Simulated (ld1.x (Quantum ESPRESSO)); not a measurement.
# Pseudopotential generation for cadmium: TM, LDA (PZ), part 2 of 2

Do these settings give a usable potential? It is generated, then checked for transferability, scattering, ghosts and hardness.

ld1.x (Quantum ESPRESSO) 7.5; LDA (PZ), scalar-relativistic. Step numbers count through all parts.

**3. Configuration tests**

Input file Cd.test.in:

```
 &input
   title='Cd', zed=48., rel=1, dft='PZ', iswitch=2,
   config='[Kr] 4d10 5s1 5p0'
 /
 &test
   file_pseudo='Cd.UPF', nconf=10,
   configts(1)='4s2 4p6 4d10 5s1 5p0',
   configts(2)='4s2 4p6 4d10 5s2 5p0',
   configts(3)='4s2 4p6 4d10 5s0 5p0',
   configts(4)='4s2 4p6 4d9 5s0 5p0',
   configts(5)='4s2 4p6 4d10 5s1.5 5p0',
   configts(6)='4s2 4p6 4d10 5s0 5p1',
   configts(7)='4s2 4p6 4d10 5s0 5p2',
   configts(8)='4s2 4p6 4d10 5s1 5p1',
   configts(9)='4s2 4p6 4d10 5s1 5p0', lsdts(9)=1,
   configts(10)='4s2 4p6 4d9 5s0 5p0', lsdts(10)=1
 /
```

Run with:

```
$ ld1.x < Cd.test.in > Cd.test.out
```

Cd.test.out, the pseudopotential blocks:

```text
     ---------------------- Testing the pseudopotential ----------------------

     Cd
     scalar relativistic calculation

     atomic number is 48.00   valence charge is 20.00
     dft =PZ   lsd =0 sic =0 latt =0  beta=0.20 tr2=1.0E-14
     mesh =1239 r(mesh) =  99.86297 xmin = -7.00 dx = 0.01250

     n l     nl             e AE (Ry)        e PS (Ry)    De AE-PS (Ry)
     1 0     4S   1( 2.00)       -8.43448       -8.43447       -0.00000
     2 1     4P   1( 6.00)       -5.57948       -5.57948        0.00000
     3 2     4D   1(10.00)       -1.52467       -1.52468        0.00001
     2 0     5S   1( 1.00)       -0.98913       -1.08456        0.09543  !
     3 1     5P   1( 0.00)       -0.55977       -0.56658        0.00682  !

     eps = 7.1E-15  iter = 17

     Etot =  -11178.511514 Ry,   -5589.255757 Ha, -152091.397234 eV
     Etotps =  -361.643268 Ry,    -180.821634 Ha,   -4920.407322 eV

     Ekin =     122.227218 Ry,      61.113609 Ha,    1662.986019 eV
     Encl =    -732.882050 Ry,    -366.441025 Ha,   -9971.368272 eV
     Ehrt =     279.487275 Ry,     139.743637 Ha,    3802.618091 eV
     Ecxc =     -57.939703 Ry,     -28.969851 Ha,    -788.309816 eV
     (Ecc =     -23.134993 Ry,     -11.567497 Ha,    -314.767616 eV)
     Epseu=      27.463993 Ry,      13.731996 Ha,     373.666656 eV

     ---------------------- End of pseudopotential test ----------------------

     ---------------------- Testing the pseudopotential ----------------------

     Cd
     scalar relativistic calculation

     atomic number is 48.00   valence charge is 20.00
     dft =PZ   lsd =0 sic =0 latt =0  beta=0.20 tr2=1.0E-14
     mesh =1239 r(mesh) =  99.86297 xmin = -7.00 dx = 0.01250

     n l     nl             e AE (Ry)        e PS (Ry)    De AE-PS (Ry)
     1 0     4S   1( 2.00)       -7.77929       -7.72273       -0.05656  !
     2 1     4P   1( 6.00)       -4.92338       -4.87154       -0.05184  !
     3 2     4D   1(10.00)       -0.87432       -0.82910       -0.04522  !
     2 0     5S   1( 2.00)       -0.43815       -0.47899        0.04084  !
     3 1     5P   1( 0.00)       -0.09777       -0.07667       -0.02110  !

     eps = 3.1E-15  iter = 19

     Etot =  -11179.219158 Ry,   -5589.609579 Ha, -152101.025213 eV
     Etotps =  -362.417909 Ry,    -181.208955 Ha,   -4930.946853 eV
     dEtot_ae =      -0.707643 Ry
     dEtot_ps =      -0.774641 Ry,   Delta E=       0.066998 Ry

     Ekin =     121.936213 Ry,      60.968106 Ha,    1659.026692 eV
     Encl =    -747.209378 Ry,    -373.604689 Ha,  -10166.301494 eV
     Ehrt =     293.126144 Ry,     146.563072 Ha,    3988.184355 eV
     Ecxc =     -58.529405 Ry,     -29.264703 Ha,    -796.333123 eV
     (Ecc =     -23.134993 Ry,     -11.567497 Ha,    -314.767616 eV)
     Epseu=      28.258517 Ry,      14.129259 Ha,     384.476717 eV

     ---------------------- End of pseudopotential test ----------------------

     ---------------------- Testing the pseudopotential ----------------------

     Cd
     scalar relativistic calculation

     atomic number is 48.00   valence charge is 20.00
     dft =PZ   lsd =0 sic =0 latt =0  beta=0.20 tr2=1.0E-14
     mesh =1239 r(mesh) =  99.86297 xmin = -7.00 dx = 0.01250

     n l     nl             e AE (Ry)        e PS (Ry)    De AE-PS (Ry)
     1 0     4S   1( 2.00)       -9.17672       -9.25334        0.07662  !
     2 1     4P   1( 6.00)       -6.32228       -6.39032        0.06804  !
     3 2     4D   1(10.00)       -2.25686       -2.31400        0.05714  !
     2 0     5S   1( 0.00)       -1.59176       -1.76597        0.17421  !
     3 1     5P   1( 0.00)       -1.08233       -1.14538        0.06305  !

     eps = 5.7E-15  iter =  9

     Etot =  -11177.223819 Ry,   -5588.611909 Ha, -152073.877243 eV
     Etotps =  -360.223739 Ry,    -180.111870 Ha,   -4901.093650 eV
     dEtot_ae =       1.287696 Ry
     dEtot_ps =       1.419529 Ry,   Delta E=      -0.131833 Ry

     Ekin =     122.433121 Ry,      61.216560 Ha,    1665.787469 eV
     Encl =    -716.248862 Ry,    -358.124431 Ha,   -9745.062222 eV
     Ehrt =     264.642174 Ry,     132.321087 Ha,    3600.640213 eV
     Ecxc =     -57.237469 Ry,     -28.618734 Ha,    -778.755437 eV
     (Ecc =     -23.134993 Ry,     -11.567497 Ha,    -314.767616 eV)
     Epseu=      26.187297 Ry,      13.093649 Ha,     356.296328 eV

     ---------------------- End of pseudopotential test ----------------------

     ---------------------- Testing the pseudopotential ----------------------

     Cd
     scalar relativistic calculation

     atomic number is 48.00   valence charge is 20.00
     dft =PZ   lsd =0 sic =0 latt =0  beta=0.20 tr2=1.0E-14
     mesh =1239 r(mesh) =  99.86297 xmin = -7.00 dx = 0.01250

     n l     nl             e AE (Ry)        e PS (Ry)    De AE-PS (Ry)
     1 0     4S   1( 2.00)      -10.39423      -10.47877        0.08454  !
     2 1     4P   1( 6.00)       -7.52246       -7.59870        0.07624  !
     3 2     4D   1( 9.00)       -3.38495       -3.45092        0.06597  !
     2 0     5S   1( 0.00)       -2.39505       -2.64330        0.24825  !
     3 1     5P   1( 0.00)       -1.78799       -1.87725        0.08926  !

     eps = 4.3E-15  iter = 17

     Etot =  -11174.412074 Ry,   -5587.206037 Ha, -152035.621508 eV
     Etotps =  -357.349743 Ry,    -178.674871 Ha,   -4861.990937 eV
     dEtot_ae =       4.099440 Ry
     dEtot_ps =       4.293525 Ry,   Delta E=      -0.194085 Ry

     Ekin =     119.357942 Ry,      59.678971 Ha,    1623.947527 eV
     Encl =    -691.024080 Ry,    -345.512040 Ha,   -9401.861576 eV
     Ehrt =     243.784197 Ry,     121.892098 Ha,    3316.852966 eV
     Ecxc =     -55.979249 Ry,     -27.989625 Ha,    -761.636488 eV
     (Ecc =     -23.134993 Ry,     -11.567497 Ha,    -314.767616 eV)
     Epseu=      26.511449 Ry,      13.255724 Ha,     360.706634 eV

     ---------------------- End of pseudopotential test ----------------------

     ---------------------- Testing the pseudopotential ----------------------

     Cd
     scalar relativistic calculation

     atomic number is 48.00   valence charge is 20.00
     dft =PZ   lsd =0 sic =0 latt =0  beta=0.20 tr2=1.0E-14
     mesh =1239 r(mesh) =  99.86297 xmin = -7.00 dx = 0.01250

     n l     nl             e AE (Ry)        e PS (Ry)    De AE-PS (Ry)
     1 0     4S   1( 2.00)       -8.09421       -8.06402       -0.03019  !
     2 1     4P   1( 6.00)       -5.23878       -5.21136       -0.02742  !
     3 2     4D   1(10.00)       -1.18741       -1.16379       -0.02362  !
     2 0     5S   1( 1.50)       -0.70486       -0.77110        0.06624  !
     3 1     5P   1( 0.00)       -0.31718       -0.30727       -0.00992  !

     eps = 5.8E-15  iter = 16

     Etot =  -11178.934303 Ry,   -5589.467152 Ha, -152097.149573 eV
     Etotps =  -362.106358 Ry,    -181.053179 Ha,   -4926.707992 eV
     dEtot_ae =      -0.422789 Ry
     dEtot_ps =      -0.463091 Ry,   Delta E=       0.040302 Ry

     Ekin =     122.087647 Ry,      61.043824 Ha,    1661.087060 eV
     Encl =    -740.353794 Ry,    -370.176897 Ha,  -10073.026520 eV
     Ehrt =     286.493319 Ry,     143.246660 Ha,    3897.940186 eV
     Ecxc =     -58.249978 Ry,     -29.124989 Ha,    -792.531324 eV
     (Ecc =     -23.134993 Ry,     -11.567497 Ha,    -314.767616 eV)
     Epseu=      27.916447 Ry,      13.958223 Ha,     379.822607 eV

     ---------------------- End of pseudopotential test ----------------------

     ---------------------- Testing the pseudopotential ----------------------

     Cd
     scalar relativistic calculation

     atomic number is 48.00   valence charge is 20.00
     dft =PZ   lsd =0 sic =0 latt =0  beta=0.20 tr2=1.0E-14
     mesh =1239 r(mesh) =  99.86297 xmin = -7.00 dx = 0.01250

     n l     nl             e AE (Ry)        e PS (Ry)    De AE-PS (Ry)
     1 0     4S   1( 2.00)       -8.55305       -8.60447        0.05142  !
     2 1     4P   1( 6.00)       -5.69807       -5.74211        0.04404  !
     3 2     4D   1(10.00)       -1.63822       -1.67255        0.03433  !
     2 0     5S   1( 0.00)       -1.06454       -1.18726        0.12272  !
     3 1     5P   1( 1.00)       -0.62424       -0.63912        0.01488  !

     eps = 5.6E-15  iter = 18

     Etot =  -11178.077334 Ry,   -5589.038667 Ha, -152085.489909 eV
     Etotps =  -361.110857 Ry,    -180.555429 Ha,   -4913.163507 eV
     dEtot_ae =       0.434180 Ry
     dEtot_ps =       0.532411 Ry,   Delta E=      -0.098230 Ry

     Ekin =     122.830748 Ry,      61.415374 Ha,    1671.197470 eV
     Encl =    -729.204616 Ry,    -364.602308 Ha,   -9921.334232 eV
     Ehrt =     276.572346 Ry,     138.286173 Ha,    3762.958470 eV
     Ecxc =     -57.682285 Ry,     -28.841142 Ha,    -784.807462 eV
     (Ecc =     -23.134993 Ry,     -11.567497 Ha,    -314.767616 eV)
     Epseu=      26.372949 Ry,      13.186474 Ha,     358.822248 eV

     ---------------------- End of pseudopotential test ----------------------

     ---------------------- Testing the pseudopotential ----------------------

     Cd
     scalar relativistic calculation

     atomic number is 48.00   valence charge is 20.00
     dft =PZ   lsd =0 sic =0 latt =0  beta=0.20 tr2=1.0E-14
     mesh =1239 r(mesh) =  99.86297 xmin = -7.00 dx = 0.01250

     n l     nl             e AE (Ry)        e PS (Ry)    De AE-PS (Ry)
     1 0     4S   1( 2.00)       -8.04282       -8.07852        0.03570  !
     2 1     4P   1( 6.00)       -5.18744       -5.21624        0.02880  !
     3 2     4D   1(10.00)       -1.12971       -1.14942        0.01970  !
     2 0     5S   1( 0.00)       -0.60459       -0.70053        0.09594  !
     3 1     5P   1( 2.00)       -0.21664       -0.21333       -0.00331

     eps = 2.7E-15  iter = 18

     Etot =  -11178.490547 Ry,   -5589.245273 Ha, -152091.111956 eV
     Etotps =  -361.528621 Ry,    -180.764311 Ha,   -4918.847474 eV
     dEtot_ae =       0.020968 Ry
     dEtot_ps =       0.114647 Ry,   Delta E=      -0.093679 Ry

     Ekin =     123.026151 Ry,      61.513076 Ha,    1673.856057 eV
     Encl =    -739.691535 Ry,    -369.845767 Ha,  -10064.016025 eV
     Ehrt =     286.720821 Ry,     143.360411 Ha,    3901.035505 eV
     Ecxc =     -58.042408 Ry,     -29.021204 Ha,    -789.707188 eV
     (Ecc =     -23.134993 Ry,     -11.567497 Ha,    -314.767616 eV)
     Epseu=      26.458349 Ry,      13.229175 Ha,     359.984177 eV

     ---------------------- End of pseudopotential test ----------------------

     ---------------------- Testing the pseudopotential ----------------------

     Cd
     scalar relativistic calculation

     atomic number is 48.00   valence charge is 20.00
     dft =PZ   lsd =0 sic =0 latt =0  beta=0.20 tr2=1.0E-14
     mesh =1239 r(mesh) =  99.86297 xmin = -7.00 dx = 0.01250

     n l     nl             e AE (Ry)        e PS (Ry)    De AE-PS (Ry)
     1 0     4S   1( 2.00)       -7.92174       -7.91102       -0.01073  !
     2 1     4P   1( 6.00)       -5.06618       -5.05521       -0.01097  !
     3 2     4D   1(10.00)       -1.01297       -1.00180       -0.01117  !
     2 0     5S   1( 1.00)       -0.53081       -0.60121        0.07040  !
     3 1     5P   1( 1.00)       -0.16607       -0.15612       -0.00995  !

     eps = 4.7E-15  iter = 12

     Etot =  -11178.867131 Ry,   -5589.433566 Ha, -152096.235654 eV
     Etotps =  -361.994983 Ry,    -180.997492 Ha,   -4925.192656 eV
     dEtot_ae =      -0.355617 Ry
     dEtot_ps =      -0.351716 Ry,   Delta E=      -0.003902 Ry

     Ekin =     122.448448 Ry,      61.224224 Ha,    1665.996001 eV
     Encl =    -743.281413 Ry,    -371.640707 Ha,  -10112.858814 eV
     Ehrt =     289.660252 Ry,     144.830126 Ha,    3941.028502 eV
     Ecxc =     -58.275684 Ry,     -29.137842 Ha,    -792.881072 eV
     (Ecc =     -23.134993 Ry,     -11.567497 Ha,    -314.767616 eV)
     Epseu=      27.453414 Ry,      13.726707 Ha,     373.522727 eV

     ---------------------- End of pseudopotential test ----------------------

     ---------------------- Testing the pseudopotential ----------------------

     Cd
     scalar relativistic calculation

     atomic number is 48.00   valence charge is 20.00
     dft =PZ   lsd =1 sic =0 latt =0  beta=0.20 tr2=1.0E-14
     mesh =1239 r(mesh) =  99.86297 xmin = -7.00 dx = 0.01250

     n l     nl             e AE (Ry)        e PS (Ry)    De AE-PS (Ry)
     1 0     4S   1( 1.00)       -8.43356       -8.43605        0.00249
     2 1     4P   1( 3.00)       -5.57936       -5.58126        0.00191
     3 2     4D   1( 5.00)       -1.53009       -1.53119        0.00110
     2 0     5S   1( 1.00)       -1.01320       -1.10448        0.09128  !
     3 1     5P   1( 0.00)       -0.58110       -0.58313        0.00203
     1 0     4S   2( 1.00)       -8.43071       -8.43016       -0.00055
     2 1     4P   2( 3.00)       -5.57502       -5.57496       -0.00006
     3 2     4D   2( 5.00)       -1.51453       -1.51527        0.00074
     2 0     5S   2( 0.00)       -0.95607       -1.06049        0.10442  !
     3 1     5P   2( 0.00)       -0.52867       -0.54633        0.01765  !

     eps = 7.9E-15  iter = 14

     Etot =  -11178.525416 Ry,   -5589.262708 Ha, -152091.586376 eV
     Etotps =  -361.654202 Ry,    -180.827101 Ha,   -4920.556085 eV
     dEtot_ae =      -0.013902 Ry
     dEtot_ps =      -0.010934 Ry,   Delta E=      -0.002968 Ry

     Ekin =     122.236902 Ry,      61.118451 Ha,    1663.117773 eV
     Encl =    -732.910375 Ry,    -366.455188 Ha,   -9971.753652 eV
     Ehrt =     279.511043 Ry,     139.755522 Ha,    3802.941478 eV
     Ecxc =     -57.952831 Ry,     -28.976416 Ha,    -788.488440 eV
     (Ecc =     -23.134993 Ry,     -11.567497 Ha,    -314.767616 eV)
     Epseu=      27.461060 Ry,      13.730530 Ha,     373.626757 eV

     ---------------------- End of pseudopotential test ----------------------

     ---------------------- Testing the pseudopotential ----------------------

     Cd
     scalar relativistic calculation

     atomic number is 48.00   valence charge is 20.00
     dft =PZ   lsd =1 sic =0 latt =0  beta=0.20 tr2=1.0E-14
     mesh =1239 r(mesh) =  99.86297 xmin = -7.00 dx = 0.01250

     n l     nl             e AE (Ry)        e PS (Ry)    De AE-PS (Ry)
     1 0     4S   1( 1.00)      -10.42056      -10.50458        0.08402  !
     2 1     4P   1( 3.00)       -7.54902       -7.62591        0.07689  !
     3 2     4D   1( 5.00)       -3.40982       -3.47656        0.06674  !
     2 0     5S   1( 0.00)       -2.40586       -2.65351        0.24765  !
     3 1     5P   1( 0.00)       -1.79564       -1.88386        0.08822  !
     1 0     4S   2( 1.00)      -10.36571      -10.45060        0.08488  !
     2 1     4P   2( 3.00)       -7.49374       -7.56914        0.07540  !
     3 2     4D   2( 4.00)       -3.35813       -3.42323        0.06510  !
     2 0     5S   2( 0.00)       -2.38338       -2.63218        0.24880  !
     3 1     5P   2( 0.00)       -1.77970       -1.87016        0.09045  !

     eps = 9.1E-16  iter = 10

     Etot =  -11174.424988 Ry,   -5587.212494 Ha, -152035.797213 eV
     Etotps =  -357.363069 Ry,    -178.681535 Ha,   -4862.172254 eV
     dEtot_ae =       4.086526 Ry
     dEtot_ps =       4.280198 Ry,   Delta E=      -0.193672 Ry

     Ekin =     119.366852 Ry,      59.683426 Ha,    1624.068755 eV
     Encl =    -691.042908 Ry,    -345.521454 Ha,   -9402.117735 eV
     Ehrt =     243.795681 Ry,     121.897840 Ha,    3317.009215 eV
     Ecxc =     -55.994155 Ry,     -27.997078 Ha,    -761.839291 eV
     (Ecc =     -23.134993 Ry,     -11.567497 Ha,    -314.767616 eV)
     Epseu=      26.511461 Ry,      13.255730 Ha,     360.706802 eV

     ---------------------- End of pseudopotential test ----------------------
```

Excitation and ionisation energies from 4s2 4p6 4d10 5s1 5p0, with the error of the potential. Spin-polarised rows fill open shells by Hund's rule and count from the unpolarised reference. The frozen-core shift comes from a second all-electron run, not shown, with the core orbitals held at their reference shape; it is that run's ΔE less the relaxed one.

```csv
valence configuration,charge,ΔE all-electron (eV),error AE − PS (meV),frozen-core shift (meV)
4s2 4p6 4d10 5s2 5p0,0,-9.628,+912,-1.8
4s2 4p6 4d10 5s0 5p0,+2,17.520,-1794,+3.0
4s2 4p6 4d9 5s0 5p0,+3,55.776,-2641,+1.8
4s2 4p6 4d10 5s1.5 5p0,+0.5,-5.752,+548,-1.0
4s2 4p6 4d10 5s0 5p1,+1,5.907,-1336,+0.6
4s2 4p6 4d10 5s0 5p2,0,0.285,-1275,-0.4
4s2 4p6 4d10 5s1 5p1,0,-4.838,-53,-1.0
4s2 4p6 4d10 5s1 5p0 (spin-polarised),+1,-0.189,-40,+0.1
4s2 4p6 4d9 5s0 5p0 (spin-polarised),+3,55.600,-2635,+1.9
```

**4. Does it scatter like the atom?**

Taken from the files of the generation run. The phase is arctan(r·u′/u) with u = r·R, unwrapped, with energies in Ry. A pole is an energy at which the radial function vanishes at the test radius. The pseudo phase is shifted by a multiple of π to meet the all-electron one at the reference energy. Levels narrower than the energy grid can be missing from the poles. The last column is the largest difference on the grid between −1 and +1 Ry.

| channel | radius (bohr) | reference (Ry) | poles AE | poles PS | window around the reference with phases within 0.05 rad (Ry) | largest difference near zero (rad) |
| --- | --- | --- | --- | --- | --- | --- |
| s | 1.65 | -8.43 | -7.98 | -7.98, 3.51 | below -2.1 | 1.111 |
| p | 1.65 | -5.58 | -4.81 | -4.82 | below 1.3 | 0.032 |
| d | 1.65 | -1.52 | 0.17 | 0.17 | the whole range | 0.000 |

Phases (rad) along the scan:

| E (Ry) | s AE | s PS | p AE | p PS |
| --- | --- | --- | --- | --- |
| -10.00 | 1.219 | 1.217 | 1.320 | 1.320 |
| -9.52 | 1.113 | 1.110 | 1.305 | 1.305 |
| -9.04 | 0.686 | 0.681 | 1.287 | 1.286 |
| -8.56 | -1.136 | -1.136 | 1.263 | 1.262 |
| -8.08 | -1.539 | -1.539 | 1.229 | 1.228 |
| -7.60 | -1.645 | -1.645 | 1.177 | 1.176 |
| -7.12 | -1.696 | -1.698 | 1.082 | 1.081 |
| -6.64 | -1.729 | -1.732 | 0.857 | 0.854 |
| -6.16 | -1.755 | -1.758 | 0.004 | 0.000 |
| -5.68 | -1.777 | -1.781 | -1.155 | -1.155 |
| -5.20 | -1.797 | -1.803 | -1.469 | -1.469 |
| -4.72 | -1.817 | -1.825 | -1.588 | -1.588 |
| -4.24 | -1.839 | -1.849 | -1.652 | -1.653 |
| -3.76 | -1.862 | -1.876 | -1.696 | -1.697 |
| -3.28 | -1.887 | -1.907 | -1.730 | -1.732 |
| -2.80 | -1.917 | -1.945 | -1.758 | -1.761 |
| -2.32 | -1.951 | -1.993 | -1.785 | -1.789 |
| -1.84 | -1.994 | -2.057 | -1.812 | -1.817 |
| -1.36 | -2.046 | -2.148 | -1.840 | -1.846 |
| -0.88 | -2.115 | -2.286 | -1.870 | -1.879 |
| -0.40 | -2.206 | -2.516 | -1.905 | -1.917 |
| 0.08 | -2.333 | -2.913 | -1.945 | -1.963 |
| 0.56 | -2.515 | -3.478 | -1.994 | -2.020 |
| 1.04 | -2.777 | -3.964 | -2.057 | -2.096 |
| 1.52 | -3.123 | -4.259 | -2.139 | -2.200 |
| 2.00 | -3.497 | -4.434 | -2.251 | -2.350 |
| 2.48 | -3.810 | -4.550 | -2.412 | -2.576 |
| 2.96 | -4.036 | -4.634 | -2.646 | -2.912 |
| 3.44 | -4.192 | -4.704 | -2.972 | -3.333 |
| 3.92 | -4.302 | -4.766 | -3.358 | -3.723 |
| 4.40 | -4.382 | -4.829 | -3.708 | -4.003 |
| 4.88 | -4.443 | -4.900 | -3.966 | -4.188 |

**5. Cutoff and ghost test in a Bessel basis**

This step uses the generator's waves and projectors in a separate script. Basis: spherical Bessel functions vanishing at 20 bohr, q² up to the cutoff; potential fixed at the reference.

All-electron valence levels (Ry): 4s -8.4345, 5s -0.9891, 4p -5.5795, 5p -0.5598, 4d -1.5247. The lowest levels of each channel (Ry) by cutoff; the last column sums, over occupied levels, occupation times the distance from the level at 400 Ry. A positive value at high cutoff is not a bound level.

| cutoff (Ry) | s #1 | s #2 | p #1 | p #2 | d #1 | f #1 | Σ f·Δε (mRy) |
| --- | --- | --- | --- | --- | --- | --- | --- |
| 8 | -7.9619 | -0.9089 | -3.2348 | -0.3860 | -0.3616 | -0.0507 | 26819.5 |
| 18 | -8.3097 | -1.0566 | -5.1406 | -0.5181 | -0.7842 | -0.0508 | 10315.2 |
| 40 | -8.4165 | -1.0657 | -5.5773 | -0.5655 | -1.4000 | -0.0508 | 1314.9 |
| 60 | -8.4287 | -1.0726 | -5.5786 | -0.5665 | -1.5109 | -0.0508 | 166.4 |
| 90 | -8.4334 | -1.0833 | -5.5795 | -0.5666 | -1.5245 | -0.0508 | 5.4 |
| 110 | -8.4343 | -1.0845 | -5.5795 | -0.5666 | -1.5246 | -0.0508 | 1.7 |
| 140 | -8.4344 | -1.0845 | -5.5795 | -0.5666 | -1.5246 | -0.0508 | 0.7 |
| 180 | -8.4345 | -1.0845 | -5.5795 | -0.5666 | -1.5247 | -0.0508 | 0.0 |
| 400 | -8.4345 | -1.0846 | -5.5795 | -0.5666 | -1.5247 | -0.0508 | 0.0 |

The sum stays within 10 mRy from 90 Ry and within 1 mRy from 140 Ry. The sum leaves out empty levels, which can need more. Ghost test: no level below the all-electron spectrum of its channel (s, p, d, f tested).

**6. What came out**

This closing draws on all 2 parts.

```
                                                quantity                               value
               cutoffs for 10 and 1 mRy, occupied levels                    90 Ry and 140 Ry
                                            bound ghosts                          none found
                       largest miss of a reference level                       1298 meV (5s)
         largest test error (AE − PS), unpolarised tests  -2641 meV, for 4s2 4p6 4d9 5s0 5p0
largest phase difference near zero energy, channels read                           1.111 rad
```

In words: Already in the reference configuration the 5s level is off by 1298 meV; it has no partial wave or projector of its own. By total energies transferability is poor: the largest error is 2641 meV on 55.8 eV, for 4s2 4p6 4d9 5s0 5p0. That test lies far up in energy; among those under 40 eV, nearer to bonding, the largest error is 1794 meV. Freezing the core alone would shift it much less, so the error comes from the pseudisation. By its cutoff, 90 Ry for the looser tolerance, it is hard. It is free of bound ghosts as far as tested. Of the channels read, s scatters worst near zero energy, by up to 1.11 rad. These are tests on the free atom; a crystal test is still owed.

The calculation behind this took 3.3 s of wall time on one thread (processor not recorded).
